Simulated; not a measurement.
# interstitial B in Si: molecular dynamics, part 2 of 3

Purpose: to see whether the interstitial stays in its void or moves on. The start is relaxed first. Runs: 170 steps of 1 fs under a Langevin thermostat at 1500 K; 70 steps of 1.5 fs at constant energy, with velocities drawn for 2100 K. The host cell (diamond) has 16 atoms; the extra atom is the last.

DFT PBE+D3(BJ), plane waves, PAW, scalar-relativistic, collinear spin. Earlier steps stand in the parts before.

## (6) Frames and traces

One step in 7; energies are changes from step 0; msd is the mean square displacement from the start, the centre of mass held:

```csv
time (fs),T (K),potential energy change (meV/atom),msd B (Å²),msd Si (Å²)
0.0,1412,0.0,0.000,0.000
7.0,1023,29.4,0.009,0.006
14.0,1300,82.1,0.033,0.015
21.0,1542,113.5,0.064,0.026
28.0,978,108.0,0.095,0.034
35.0,1286,117.5,0.123,0.040
42.0,1154,145.2,0.159,0.048
49.0,1160,149.4,0.095,0.055
56.0,1486,147.5,0.039,0.058
63.0,1312,135.9,0.032,0.062
70.0,1361,130.7,0.054,0.065
77.0,1724,134.3,0.053,0.068
84.0,1315,163.0,0.052,0.074
91.0,1547,197.6,0.056,0.087
98.0,1346,228.5,0.058,0.099
105.0,1167,225.1,0.061,0.107
112.0,1128,187.0,0.064,0.107
119.0,1423,163.4,0.126,0.107
126.0,1414,153.1,0.176,0.116
133.0,1440,144.4,0.175,0.117
140.0,1398,152.5,0.218,0.113
147.0,1249,170.5,0.385,0.101
154.0,1056,191.4,0.510,0.094
161.0,1410,183.9,0.585,0.097
168.0,1842,157.0,0.606,0.100
170.0,1832,161.2,0.611,0.102
```

time (fs), T (K) and a bar:
```
      0.0       1412 ##############
      7.0       1023 
     15.0       1153 #####
     22.0       1288 ##########
     30.0       1341 ############
     37.0       1204 #######
     44.0       1106 ###
     52.0       1265 #########
     59.0       1588 #####################
     67.0       1112 ###
     74.0       1649 #######################
     81.0       1325 ###########
     89.0       1539 ###################
     96.0       1103 ###
    103.0       1191 ######
    111.0       1117 ###
    118.0       1256 #########
    126.0       1414 ###############
    133.0       1440 ###############
    140.0       1398 ##############
    148.0       1056 #
    155.0       1081 ##
    163.0       1349 ############
    170.0       1832 ##############################
```

Pair distribution over the second half of the run:

```csv
r (Å),g Si–Si,g Si–B
0.68,0.00,0.00
0.84,0.00,0.00
1.00,0.00,0.00
1.16,0.00,0.00
1.32,0.00,0.00
1.48,0.00,0.00
1.64,0.00,0.00
1.80,0.00,0.43
1.96,0.01,2.08
2.12,0.63,2.80
2.28,3.31,1.84
2.44,2.52,2.03
2.60,0.84,1.89
2.76,0.20,1.80
2.92,0.02,1.33
3.08,0.02,0.61
```

First peaks of g(r) (not always the tallest), and, where a minimum follows, the mean number of second-named atoms round a first-named one up to the next minimum:

```csv
pair,peak (Å),height,minimum (Å),neighbours
Si–Si,2.36,3.4,-,-
Si–B,2.04,3.4,-,-
```

## (7) Frames from the trajectory

Extended XYZ, with forces in eV/Å:

```xyz
17
Lattice="0.000 5.430 5.430 5.430 0.000 5.430 5.430 5.430 0.000" Properties=species:S:1:pos:R:3:forces:R:3 pbc="T T T" time_fs=28.0 T=978 dE=1.8352
Si   -0.016    0.117    0.008    1.983    0.063    1.072
Si    1.563    1.497    1.506    0.169   -0.790   -1.424
Si    2.642    2.719   -0.295    0.534   -0.627    1.460
Si    4.278    3.985    1.255   -2.029    0.117   -0.689
Si    2.824   -0.043    2.763    0.782    0.191   -1.273
Si    4.039    1.344    4.198   -1.242    0.166   -0.512
Si    5.265    2.549    2.708    1.266    1.164    0.975
Si    6.778    4.145    3.926   -1.119   -0.579    0.131
Si    0.014    2.540    2.764    1.065    2.679   -0.600
Si    1.450    4.129    4.128   -1.109    0.072   -1.487
Si    2.805    5.514    2.589    0.286   -0.654    0.702
Si    4.176    6.763    4.061   -0.487   -1.344    1.436
Si    2.689    2.780    5.457    1.257    0.498    0.374
Si    4.319    4.069    6.695   -1.026   -0.378    1.218
Si    5.731    5.490    5.558   -1.247   -0.210   -1.804
Si    6.835    6.948    6.861    0.442   -0.233    0.285
B     6.691    6.388    9.387    0.475   -0.135    0.138
17
Lattice="0.000 5.430 5.430 5.430 0.000 5.430 5.430 5.430 0.000" Properties=species:S:1:pos:R:3:forces:R:3 pbc="T T T" time_fs=57.0 T=1582 dE=2.4610
Si    0.169   -0.011    0.131   -0.151    1.086   -0.428
Si    1.608    1.547    1.462   -0.511   -1.897   -0.036
Si    2.587    2.715   -0.192    1.196   -0.898   -0.962
Si    4.065    3.883    1.184    0.503    0.394    0.589
Si    2.963   -0.075    2.661   -1.200    1.270   -1.050
Si    3.922    1.243    4.123    1.733    1.758    2.013
Si    5.450    2.648    2.806   -0.761   -0.283    0.230
Si    6.908    4.187    3.830   -0.614   -1.190    0.240
Si    0.187    2.587    2.880   -0.964    1.202    0.256
Si    1.566    4.222    3.978   -0.291   -1.225    0.701
Si    2.869    5.489    2.513    0.190    0.753    0.302
Si    4.234    6.567    4.236   -1.022    1.357   -1.263
Si    2.713    2.937    5.706    2.305    1.501   -3.108
Si    4.332    4.208    6.804    1.636   -1.688   -0.266
Si    5.847    5.454    5.380   -0.957   -0.244    0.769
Si    6.818    7.060    6.688   -0.927   -2.246    2.021
B     6.882    6.365    9.438   -0.163    0.351   -0.010
17
Lattice="0.000 5.430 5.430 5.430 0.000 5.430 5.430 5.430 0.000" Properties=species:S:1:pos:R:3:forces:R:3 pbc="T T T" time_fs=85.0 T=1402 dE=2.8312
Si    0.223   -0.125   -0.121   -2.949    3.057    3.302
Si    1.523    1.314    1.559   -1.555    0.921   -0.930
Si    2.529    2.528   -0.290    0.218    0.562    2.186
Si    4.150    3.900    1.287   -0.397    0.279    0.090
Si    3.126    0.163    2.605   -0.541   -0.581    1.026
Si    4.042    1.564    4.250    0.758   -1.702    0.209
Si    5.471    2.716    2.933   -0.398   -0.344   -1.821
Si    7.001    4.064    3.789    1.100    2.077    0.207
Si    0.021    2.696    3.052   -0.247   -0.950   -1.822
Si    1.423    4.178    4.043    2.405   -2.362   -1.212
Si    2.775    5.509    2.776    0.208   -0.664   -1.927
Si    4.058    6.541    4.306    1.275    1.027   -0.746
Si    2.857    3.017    5.521   -1.047   -0.287    0.937
Si    4.462    4.239    6.756    0.261   -1.144    0.482
Si    5.792    5.439    5.261    0.629    0.092    1.147
Si    6.828    6.914    6.899    0.610    0.192   -0.954
B     6.949    6.462    9.628   -0.331   -0.174   -0.173
17
Lattice="0.000 5.430 5.430 5.430 0.000 5.430 5.430 5.430 0.000" Properties=species:S:1:pos:R:3:forces:R:3 pbc="T T T" time_fs=113.0 T=1219 dE=3.0781
Si   -0.032   -0.078   -0.173    0.674   -0.161    1.650
Si    1.374    1.401    1.482   -0.746   -1.281    0.400
Si    2.541    2.595    0.014    1.400    1.296   -1.661
Si    4.194    3.983    1.465   -1.129    0.609   -0.682
Si    3.175    0.263    2.538   -0.166    0.151    0.243
Si    4.135    1.530    4.348   -0.749    1.101   -1.124
Si    5.538    2.829    2.910   -0.406   -0.133    0.561
Si    7.216    4.239    3.673   -0.575   -0.252    2.242
Si    0.038    2.656    3.021   -0.889   -1.622   -0.801
Si    1.470    4.088    3.893   -0.154   -0.158    1.492
Si    2.504    5.695    2.820    2.535   -1.062   -1.314
Si    4.077    6.519    4.239    0.517    1.386    0.593
Si    2.773    3.182    5.548    0.000   -2.096    0.590
Si    4.508    4.042    6.859   -0.120    1.480   -0.636
Si    5.840    5.513    5.372   -0.247   -1.444   -0.256
Si    6.722    6.937    6.950    0.310    1.681   -2.343
B     6.946    6.429    9.831   -0.257    0.503    1.046
17
Lattice="0.000 5.430 5.430 5.430 0.000 5.430 5.430 5.430 0.000" Properties=species:S:1:pos:R:3:forces:R:3 pbc="T T T" time_fs=142.0 T=1674 dE=2.6959
Si   -0.148    0.029    0.127    1.041   -0.555   -0.075
Si    1.429    1.441    1.450   -0.388    0.052    0.040
Si    2.665    2.781   -0.077    0.428   -0.204    1.006
Si    4.086    4.101    1.580   -0.386   -0.565   -0.838
Si    3.252    0.289    2.372   -0.941   -0.405    0.944
Si    4.178    1.518    4.209   -1.478   -1.329    0.905
Si    5.406    2.788    2.984    2.625    1.412   -1.947
Si    7.327    4.094    3.648   -1.277    0.740    0.383
Si   -0.071    2.571    3.125    2.016    1.707   -2.051
Si    1.699    4.006    4.026   -1.062    0.449    0.686
Si    2.809    5.617    2.735   -1.574    0.424   -0.733
Si    4.022    6.698    4.270    0.626   -1.389    1.628
Si    2.837    2.804    5.683   -0.480   -0.070   -1.048
Si    4.414    3.963    6.794    1.025    0.467    0.536
Si    5.832    5.247    5.325   -0.596    0.542   -0.363
Si    6.660    6.986    6.747    0.318   -1.138    1.016
B     6.865    6.328   10.116    0.103   -0.137   -0.090
17
Lattice="0.000 5.430 5.430 5.430 0.000 5.430 5.430 5.430 0.000" Properties=species:S:1:pos:R:3:forces:R:3 pbc="T T T" time_fs=170.0 T=1832 dE=2.7402
Si   -0.140   -0.081    0.189    1.255    0.063   -0.478
Si    1.464    1.433    1.532   -0.544    0.255    0.622
Si    2.579    2.911   -0.015   -0.145    0.289    0.230
Si    4.045    4.079    1.578   -0.568   -0.141   -0.224
Si    3.189    0.215    2.536   -0.361    0.258    0.192
Si    4.189    1.456    4.322    0.140    0.089   -0.899
Si    5.452    2.899    2.958    0.073   -1.960   -1.294
Si    7.153    4.178    3.573    0.317    0.770    1.912
Si   -0.070    2.758    2.979    1.371   -0.371    0.614
Si    1.681    4.253    4.146   -2.233    0.968   -1.065
Si    2.893    5.709    2.761   -0.396   -0.018    0.206
Si    3.978    6.858    4.458    1.823   -0.836   -0.664
Si    2.759    2.866    5.481    0.276   -1.132    0.940
Si    4.290    3.955    6.796    0.763    1.063   -0.505
Si    5.996    5.194    5.496   -1.947   -0.714   -1.300
Si    6.838    6.810    6.722    0.200    1.767    1.830
B     6.798    6.568   10.371   -0.022   -0.350   -0.117
```

Reading of run 1. Against a set 1500 K the second half averages 1329 K with a spread of 203 K (in equilibrium 17 atoms would scatter by about 297 K, over a far longer run). The farthest move is 0.78 Å against a mean nearest distance of 2.3 Å: a large displacement, and the run is too short to tell whether atoms leave their places. 

## (8) Run 2

70 steps of 1.5 fs at constant energy, with velocities drawn for 2100 K, starting from the last frame of an earlier run, with new velocities.

input.yaml reads:

```yaml
accuracy: low
crystal:
  lattice:
    - [0.0, 5.43, 5.43]
    - [5.43, 0.0, 5.43]
    - [5.43, 5.43, 0.0]
  atoms:
    - { symbol: Si, position: [0.02282035, 0.01190997, -0.03773758] }
    - { symbol: Si, position: [0.13826954, 0.1439018, 0.12567861] }
    - { symbol: Si, position: [0.02923906, -0.03192109, 0.50688704] }
    - { symbol: Si, position: [0.14844941, 0.14211361, 0.60280432] }
    - { symbol: Si, position: [-0.04042148, 0.50740097, 0.07995743] }
    - { symbol: Si, position: [0.14627621, 0.64961321, 0.12178621] }
    - { symbol: Si, position: [0.03729266, 0.50754472, 0.49651792] }
    - { symbol: Si, position: [0.05504636, 0.60298905, 0.714295] }
    - { symbol: Si, position: [0.53475374, 0.0139446, -0.02682858] }
    - { symbol: Si, position: [0.61859873, 0.14492358, 0.16471667] }
    - { symbol: Si, position: [0.51354331, -0.00510914, 0.53780979] }
    - { symbol: Si, position: [0.67567069, 0.14531237, 0.58725581] }
    - { symbol: Si, position: [0.51462586, 0.49479819, 0.01327873] }
    - { symbol: Si, position: [0.59496676, 0.6566251, 0.13349444] }
    - { symbol: Si, position: [0.43226371, 0.57997313, 0.52418939] }
    - { symbol: Si, position: [0.61643246, 0.62143398, 0.63779962] }
    - { symbol: B, position: [0.93374635, 0.97613693, 0.27578354], spin: 1.0 }
magnetization:
  spin_polarized: true
basis:
  ecutwfc: 420.0
kpoints:
  mp_grid: { grid: [2, 2, 2] }
hamiltonian:
  xc: pbe
  dispersion: d3bj
  pseudopotentials: { kind: paw, paw: { folder: soft_1 } }
scf:
  occupations: { method: fermi_dirac, width: 0.05 }
  lower_state_search: "off"
md:
  timestep: 1.5
  n_steps: 70
  ensemble: nve
  temperature: 2100.0
  initial_velocities: maxwell_boltzmann
  seed: 310106
```

Run with:

```
$ dft run input.yaml --threads 1 --pin off --max-ram 3072MiB --backend cpu --events-out ev --progress --plain --runs-dir out
```

Standard output, shortened:

```text
Warning: md: disabling space-group detection — thermal motion breaks the input geometry's symmetry, so no spatial operation reduces the k-mesh or symmetrises the density; time reversal is kept, so that k and −k are solved as one point where they differ and the mesh holds both, and exact [...]
Warning: RAYON_NUM_THREADS=1 ignored (pool sized by the plan → 1); use --threads N
[...]
Pseudopotentials: kind: paw
Pseudopotential: Si, paw, valence charge 4, recommended cutoff 420 eV (normal), <dir>
Pseudopotential: B, paw, valence charge 3, recommended cutoff 420 eV (normal), <dir>
Functional definition: PBE
[...]
Crystal: 17 atoms, lattice volume = 320.206 Å³
Basis set: ecut = 420 eV, 6231 PW (Γ), exchange–correlation on 108×108×108 points (8 copies of the dense FFT grid, shifted against one another)
[...]
WARN: the starting moments were not kept: the SCF closed with an absolute magnetisation of 3.0e-5 μB, where they sum to 1 μB in size (1 site). That is at most 0.1 of that sum. Measured as dr2_m measures the in/out step, that magnetisation stands 2.3e-11 eV from none, at or under the [...]
WARN: dispersion: an atom stands within reach of a switch of its C6 between two reference coordination numbers of its element: through that C6 alone, e_disp changes by 0.025 eV or more while the distances to its neighbours run over a stretch of 0.05 Å that contains this geometry (sites [...]
md step     0: t =     0.00 fs  T =  2100.0 K  F+E_penalty+E_count = -10326.69077032 eV  E_kin = 4.343136 eV  conserved = -10322.34763435 eV  (15 SCF iters)
[...]
Starting moments: Σ|m| = 1 μB on 1 of 17 sites; this step starts from the density that it was given
[...]
spin=Collinear: Kerker preconditioning applied to the charge; magnetization (m = ρ↑ − ρ↓) channel mixes plain (no charge-response kernel on spin).
[...]
SCF iter   3: F=—  HF=-10326.776583 eV  |F-HF|=—  |Δ(HF+E_count)|=   1.93e-3  Δρ=7.81e-5 (↑7.81e-5 ↓6.76e-5)  dr2=6.47e-5  dr2_m=2.70e-6  M=0.006 μB ∫|m|=0.008 μB  β_m=0.81  ethr=1.50e-5  ⟨swp⟩=2.6  Hψ=1264  notcnv=0
[...]
```

## (9) The log goes on: dynamics from the last frame of the run before

The log, continued, shortened:

```text
WARN: dispersion: an atom stands within reach of a switch of its C6 between two reference coordination numbers of its element: through that C6 alone, e_disp changes by 0.025 eV or more while the distances to its neighbours run over a stretch of 0.05 Å that contains this geometry (sites [...]
md step     1: t =     1.50 fs  T =  2141.6 K  F+E_penalty+E_count = -10326.77656063 eV  E_kin = 4.429200 eV  conserved = -10322.34736020 eV  (10 SCF iters, 3 dispersion substeps)
[...]
  atom   1  Si     1.34155643     0.67049894    -0.55485029
  atom   2  Si    -0.41840592    -0.01358824     0.18343627
  atom   3  Si     1.01516849     0.36666167    -0.82097403
  atom   4  Si     0.48746648     0.09978646     0.56800636
  atom   5  Si     0.28021189     0.27025809    -0.66051718
  atom   6  Si     0.94712028    -1.11086892    -0.78704119
  atom   7  Si    -0.18969927    -0.38066880     0.32721339
  atom   8  Si     0.44911814    -1.43201224    -1.89922741
[...]
--- MD trajectory: 70 steps, t = 0.0 → 105.0 fs ---
  final state: T = 1231.5 K   F+E_penalty+E_count = -10324.89106657 eV   E_kin = 2.546960 eV
  conserved energy: peak-to-peak 5.034e-3 eV (2.961e-4 eV/atom) over 105.0 fs
```

Run time: 17 min. Hardware: 1 thread of Arm Neoverse V2, shared host; peak memory 0.64 GiB.

## (10) What the atoms did

The trajectory, every 4 steps (energies from step 0); msd is the mean square displacement from the start, the centre of mass held:

```csv
time (fs),T (K),potential energy change (meV/atom),total energy change (meV/atom),msd B (Å²),msd Si (Å²)
0.0,2100,0.0,0.00,0.000,0.000
6.0,2178,-9.4,0.10,0.015,0.007
12.0,2122,-2.6,0.10,0.056,0.026
18.0,1960,17.1,0.10,0.120,0.055
24.0,1720,46.4,0.19,0.206,0.090
30.0,1587,62.7,0.30,0.318,0.125
36.0,1735,44.6,0.17,0.457,0.157
42.0,1926,21.2,0.02,0.620,0.186
48.0,1892,25.5,0.14,0.794,0.217
54.0,1802,36.4,0.22,0.968,0.251
60.0,1785,38.5,0.11,1.139,0.288
66.0,1687,50.4,0.13,1.291,0.328
72.0,1546,67.6,0.19,1.366,0.373
78.0,1459,78.1,0.12,1.344,0.421
84.0,1424,82.5,0.26,1.311,0.469
90.0,1539,68.2,0.00,1.340,0.516
96.0,1445,79.9,0.15,1.441,0.562
102.0,1282,99.7,0.22,1.587,0.608
105.0,1232,105.9,0.21,1.663,0.631
```

time (fs), T (K) and a bar:
```
      0.0       2100 ############################
      4.5       2177 ##############################
      9.0       2161 #############################
     13.5       2094 ###########################
     18.0       1960 #######################
     22.5       1779 #################
     27.0       1625 ############
     31.5       1598 ############
     36.0       1735 ################
     40.5       1897 #####################
     45.0       1933 ######################
     49.5       1864 ####################
     55.5       1795 ##################
     60.0       1785 ##################
     64.5       1724 ################
     69.0       1608 ############
     73.5       1523 #########
     78.0       1459 #######
     82.5       1413 ######
     87.0       1487 ########
     91.5       1540 ##########
     96.0       1445 #######
    100.5       1315 ###
    105.0       1232
```

Pair distribution over the second half of the run:

```csv
r (Å),g Si–Si,g Si–B
0.68,0.00,0.00
0.84,0.00,0.00
1.00,0.00,0.00
1.16,0.00,0.00
1.32,0.00,0.00
1.48,0.00,0.00
1.64,0.00,0.00
1.80,0.00,2.17
1.96,0.00,3.84
2.12,0.43,1.57
2.28,2.40,0.50
2.44,3.11,0.90
2.60,0.98,0.51
2.76,0.22,0.24
2.92,0.09,0.39
3.08,0.31,1.62
```

First peaks of g(r) (not always the tallest), and, where a minimum follows, the mean number of second-named atoms round a first-named one up to the next minimum:

```csv
pair,peak (Å),height,minimum (Å),neighbours
Si–Si,2.36,3.3,-,-
Si–B,1.96,3.8,2.28,0.2
```

(Part 2 of 3 ends here.)
